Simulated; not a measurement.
**LaGa2: response to strain**

LaGa2 is deformed so: zz strain of +1 %. What stress and forces result, by LAPW, PAW and all-electron datasets made for the crystal?

Computed with an electronic-structure code (DFT PBEsol, scalar-relativistic, unless a step's input says otherwise).

### 1 The structure to begin with

The structure is hexagonal, space group P6/mmm (No. 191). Conventional cell: a = 4.309 Å, b = 4.309 Å, c = 4.425 Å, α = 90.00°, β = 90.00°, γ = 120.00°. La (site symmetry 6/mmm) is surrounded by 12 Ga at 3.33 Å. Ga (site symmetry -6m2) is surrounded by 3 Ga at 2.49 Å.

Structure file:

```cif
data_structure
_symmetry_space_group_name_H-M 'P 1'
_symmetry_Int_Tables_number 1
_cell_length_a 4.3092
_cell_length_b 4.3092
_cell_length_c 4.4251
_cell_angle_alpha 90.000
_cell_angle_beta 90.000
_cell_angle_gamma 120.000
_cell_volume 71.16
loop_
_atom_site_label
_atom_site_type_symbol
_atom_site_fract_x
_atom_site_fract_y
_atom_site_fract_z
_atom_site_occupancy
La1 La 0.00000 0.00000 0.00000 1
Ga1 Ga 0.66667 0.33333 0.50000 1
Ga2 Ga 0.33333 0.66667 0.50000 1
```

Atoms are numbered in the order of the input: La1, Ga2, Ga3.

### 2 After the deformation

Space group P6/mmm before, P6/mmm after.

### 3 LAPW, all electrons

Input file input.yaml:

```yaml
crystal:
  lattice:
    - [4.3092014419, 0.0, 0.0]
    - [-2.154600721, 3.7318779187, 0.0]
    - [0.0, 0.0, 4.469351]
  atoms:
    - { symbol: La, position: [0.0, 0.0, 0.0] }
    - { symbol: Ga, position: [0.6666666667, 0.3333333333, 0.5] }
    - { symbol: Ga, position: [0.3333333333, 0.6666666667, 0.5] }
kpoints:
  mp_grid: { grid: [11, 11, 9] }
  band_path:
    path:
      - [0.0, 0.0, 0.0]
      - [0.5, 0.0, 0.0]
      - [0.3333333333, 0.3333333333, 0.0]
      - [0.0, 0.0, 0.0]
      - [0.0, 0.0, 0.5]
      - [0.5, 0.0, 0.5]
      - [0.3333333333, 0.3333333333, 0.5]
      - [0.0, 0.0, 0.5]
      - [0.5, 0.0, 0.5]
    npoints: 5
scf:
  occupations: { method: fermi_dirac, width: 0.05 }
hamiltonian:
  xc: pbesol
  pseudopotentials: { kind: all_electron, lapw: { basis_error: 0.0005 } }
output:
  forces: true
  stress: true
  eigenvalues: true
```

On the command line:

```
> dft run input.yaml --threads 1 --pin off --max-ram 4096MiB --backend cpu --events-out ev --progress --plain --runs-dir out
```

### 4 PAW on the default files

Input file input.yaml:

```yaml
crystal:
  lattice:
    - [4.3092014419, 0.0, 0.0]
    - [-2.154600721, 3.7318779187, 0.0]
    - [0.0, 0.0, 4.469351]
  atoms:
    - { symbol: La, position: [0.0, 0.0, 0.0] }
    - { symbol: Ga, position: [0.6666666667, 0.3333333333, 0.5] }
    - { symbol: Ga, position: [0.3333333333, 0.6666666667, 0.5] }
kpoints:
  mp_grid: { grid: [11, 11, 9] }
scf:
  occupations: { method: fermi_dirac, width: 0.05 }
hamiltonian:
  xc: pbesol
  pseudopotentials: { kind: paw }
output:
  forces: true
  stress: true
  eigenvalues: true
  efg: { contact_densities: true }
```

### 5 Datasets made for this crystal

input.yaml, as its differences from that of step 4:

```diff
@@ -15,3 +15,3 @@
   xc: pbesol
-  pseudopotentials: { kind: paw }
+  pseudopotentials: { kind: all_electron, datasets: crystal }
 output:
```

(Steps that only read results are left out.)

What does the calculation give? Wanted: pressure; largest shear or deviatoric stress.

The runs gave:

| quantity | value |
| --- | --- |
| pressure | LAPW -2.41, PAW -2.44, crystal datasets -2.41 GPa |
| largest shear or deviatoric stress (LAPW) | 0.21 GPa |

The largest part of the stress beyond the pressure is 0.21 GPa in size, in the zz component; the atoms are carried along and not relaxed. No run of the undeformed cell stands beside it, so pressure and stress hold what the given cell had before the change, as far as its symmetry allows. PAW: stress within 0.04 GPa of LAPW. Crystal datasets: stress within 0.01 GPa of LAPW. Spin-orbit coupling is left out, though the cell holds La; in elements this heavy it can shift bands and gaps by tenths of an eV.

Timing: 3 timed runs behind this (inputs of 3 atoms) needed 9.7 to 90 s of wall time each, on one thread of Arm Neoverse V1. The hosts were shared, so the times are rough. The program was a development build.
